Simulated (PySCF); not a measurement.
**quartet SiBr at 6 levels**

Wanted: a comparison of 6 runs (UHF/STO-3G, UHF/3-21G, UB3LYP/6-31G*, U-wB97M-V/def2-TZVPPD, U-wB97X/def2-TZVPPD, USCS-MP2/def2-TZVPPD) of quartet SiBr. 

The results are computed with PySCF 2.14.0.

3 further runs of the same task are left out: 3 set aside as unsound or not needed.

### 1 The molecule

SiBr has 2 atoms, charge 0, and is taken as a quartet. As SMILES of the parent species, `[Si]Br`. The shape is that of a GFN2-xTB optimisation. That shape belongs to the parent species and isn't relaxed for this state.

Bond lengths: Si1–Br2 2.343 Å.

### 2 A single-point energy at UHF/STO-3G (run 1)

Input file run.py:

```python
from pyscf import gto

mol = gto.M(
    atom='Si 0.000000 0.000000 0.000000; Br 0.000000 0.000000 2.342620',
    charge=0,
    max_memory=1860,
    basis='sto-3g',
    verbose=3,
    spin=3,
)

mf = mol.UHF()
mf.conv_tol = 1e-10
mf.kernel()
if not mf.converged:
    mf = mf.newton().run(mf.mo_coeff, mf.mo_occ)

e_final = mf.e_tot
print('Final energy', e_final)
```

Started as:

```bash
$ OMP_NUM_THREADS=1 python run.py
```

Log:

```text
WARN: HOMO -0.0290493441220141 >= LUMO -0.461574922184896

converged SCF energy = -2830.14450796059  <S^2> = 3.7516748  2S+1 = 4.0008373
Final energy -2830.1445079605855
```

Run time: 0.85 s. Hardware: 1 thread of Arm Neoverse V1, shared host; peak memory 0.12 GiB.

### 3 A single-point energy at UHF/3-21G (run 2)

Input file start.xyz:

```xyz
2
BrSi
Si     0.000000     0.000000     0.000000
Br     0.000000     0.000000     2.342620
```

Input file calc.py:

```python
from pyscf import gto, scf

system = gto.M(
    atom='start.xyz',
    spin=3,
    verbose=4,
    max_memory=1860,
    basis='3-21g',
)

mf = scf.UHF(system)
mf.conv_tol = 1e-10
mf.kernel()
if not mf.converged:
    mf = mf.newton().run(mf.mo_coeff, mf.mo_occ)

energy = mf.e_tot
print('E = %.10f Eh' % energy)
```

Started as:

```bash
$ OMP_NUM_THREADS=1 python calc.py
```

Log:

```text
PySCF version 2.14.0

[INPUT] num. atoms = 2
[INPUT] num. electrons = 49
[INPUT] charge = 0
[INPUT] spin (= nelec alpha-beta = 2S) = 3
[INPUT] symmetry False subgroup None
[INPUT] Mole.unit = angstrom
[INPUT] Symbol           X                Y                Z      unit          X                Y                Z       unit  Magmom
[INPUT]  1 Si     0.000000000000   0.000000000000   0.000000000000 AA    0.000000000000   0.000000000000   0.000000000000 Bohr   0.0
[INPUT]  2 Br     0.000000000000   0.000000000000   2.342620000000 AA    0.000000000000   0.000000000000   4.426910213929 Bohr   0.0

nuclear repulsion = 110.68668130162
number of shells = 17
number of NR pGTOs = 81
number of NR cGTOs = 35
basis = 3-21g
ecp = {}

[... 20 lines left out ...]
WARN: HOMO -0.0643759112238002 >= LUMO -0.359155387263568
[... 50 lines left out ...]
converged SCF energy = -2847.37580702709  <S^2> = 3.7557687  2S+1 = 4.0028833
E = -2847.3758070271 Eh
```

Run time: 0.75 s. Hardware: 1 thread of Arm Neoverse V1, shared host; peak memory 0.1 GiB.

Runs 3 to 4 aren't shown in full; the table further down has their settings and results.

### 4 The energy at U-wB97X/def2-TZVPPD (run 5)

Input file mol.xyz:

```xyz
2
BrSi
Si     0.000000     0.000000     0.000000
Br     0.000000     0.000000     2.342620
```

Input file calc.py:

```python
from pyscf import gto, dft

mol = gto.M(
    atom='mol.xyz',
    basis='def2-tzvppd',
    max_memory=1860,
    verbose=4,
    charge=0,
    spin=3,
)

calc0 = dft.UKS(mol)
calc0.xc = 'wb97x'
calc0.conv_tol = 1e-10
calc0.grids.level = 5
calc0.kernel()
if not calc0.converged:
    calc0 = calc0.newton().run(calc0.mo_coeff, calc0.mo_occ)

energy = calc0.e_tot
print('E = %.10f Eh' % energy)
```

Started as:

```bash
$ OMP_NUM_THREADS=1 python calc.py
```

Log:

```text
PySCF version 2.14.0

[INPUT] num. atoms = 2
[INPUT] num. electrons = 49
[INPUT] charge = 0
[INPUT] spin (= nelec alpha-beta = 2S) = 3
[INPUT] symmetry False subgroup None
[INPUT] Mole.unit = angstrom
[INPUT] Symbol           X                Y                Z      unit          X                Y                Z       unit  Magmom
[INPUT]  1 Si     0.000000000000   0.000000000000   0.000000000000 AA    0.000000000000   0.000000000000   0.000000000000 Bohr   0.0
[INPUT]  2 Br     0.000000000000   0.000000000000   2.342620000000 AA    0.000000000000   0.000000000000   4.426910213929 Bohr   0.0

nuclear repulsion = 110.68668130162
number of shells = 35
number of NR pGTOs = 181
number of NR cGTOs = 105
basis = def2-tzvppd
ecp = {}

[... 33 lines left out ...]
WARN: HOMO -0.0879039747506586 >= LUMO -0.341998223002076
[... 54 lines left out ...]
converged SCF energy = -2863.52966297653  <S^2> = 3.7565182  2S+1 = 4.0032578
E = -2863.5296629765 Eh
```

It took 35 s on 1 thread of Arm Neoverse V1, shared host; peak memory 0.52 GiB.

### 5 A single-point energy at USCS-MP2/def2-TZVPPD (run 6)

Input file run.py:

```python
from pyscf import gto, scf, mp

system = gto.M(
    atom='''
Si     0.000000     0.000000     0.000000
Br     0.000000     0.000000     4.426910
''',
    unit='bohr',
    verbose=3,
    spin=3,
    max_memory=1860,
    basis='def2-tzvppd',
    charge=0,
)

mf = scf.UHF(system)
mf.conv_tol = 1e-10
mf.kernel()
if not mf.converged:
    mf = mf.newton().run(mf.mo_coeff, mf.mo_occ)

pt = mp.MP2(mf, frozen=14).run()
etot = mf.e_tot + 1.2 * pt.e_corr_os + pt.e_corr_ss / 3
print('E(%s) = %.9f' % ('SCS-MP2', etot))
```

Started as:

```bash
$ OMP_NUM_THREADS=1 python run.py
```

Log:

```text
WARN: HOMO -0.049856442887053 >= LUMO -0.335419720948156

converged SCF energy = -2861.26991081735  <S^2> = 3.761691  2S+1 = 4.0058413
E(UMP2) = -2861.59198692367  E_corr = -0.322076106323664
E(SCS-UMP2) = -2861.56741712646  E_corr = -0.297506309110523
E(SCS-MP2) = -2861.567417126
```

Wall time 6 s (1 thread of Arm Neoverse V1, shared host); peak memory 0.28 GiB.

### 6 All runs side by side

```csv
run,level,integration grid,nlc grid,energy (Eh),dipole moment (D) of the reference,HOMO energy (eV),LUMO energy (eV),wall time
1,UHF/STO-3G,–,–,-2830.144508,3.17,-5.31,2.43,0.85 s
2,UHF/3-21G,–,–,-2847.375807,2.19,-8.75,-2.04,0.75 s
3,UB3LYP/6-31G* (spherical functions),5,–,-2863.226089,0.83,-5.49,–,7.5 s
4,U-wB97M-V/def2-TZVPPD,5,1,-2863.346774,0.50,-7.53,-4.34,75 s
5,U-wB97X/def2-TZVPPD,5,–,-2863.529663,0.54,-7.95,-4.63,35 s
6,USCS-MP2/def2-TZVPPD,–,–,-2861.567417,1.43,-8.89,-1.85,6 s
```

### 7 What came out

| quantity | value |
| --- | --- |
| run 6: total energy | -2861.56742 Eh |
| run 6: dipole moment (Hartree–Fock density) | 1.43 D |
| run 6: HOMO energy (Hartree–Fock orbitals) (highest over α and β) | -8.89 eV |
| run 6: LUMO energy (Hartree–Fock orbitals) (lowest over α and β) | -1.85 eV |
| run 6: correlation energy (14 core orbitals frozen) | -297.5 mEh |
| run 6: ⟨S²⟩ of the reference determinant | 3.762 |

Over runs 1, 2, 3, 4, 5 the dipole moment (its size) runs from 0.50 D (U-wB97M-V/def2-TZVPPD) to 3.17 D (UHF/STO-3G). The two ends differ in method and basis. Totals of different functionals can't be ranked against each other. In run 1 the basis is minimal, so the values are rough. All runs together took 2.1 min, the longest 75 s.
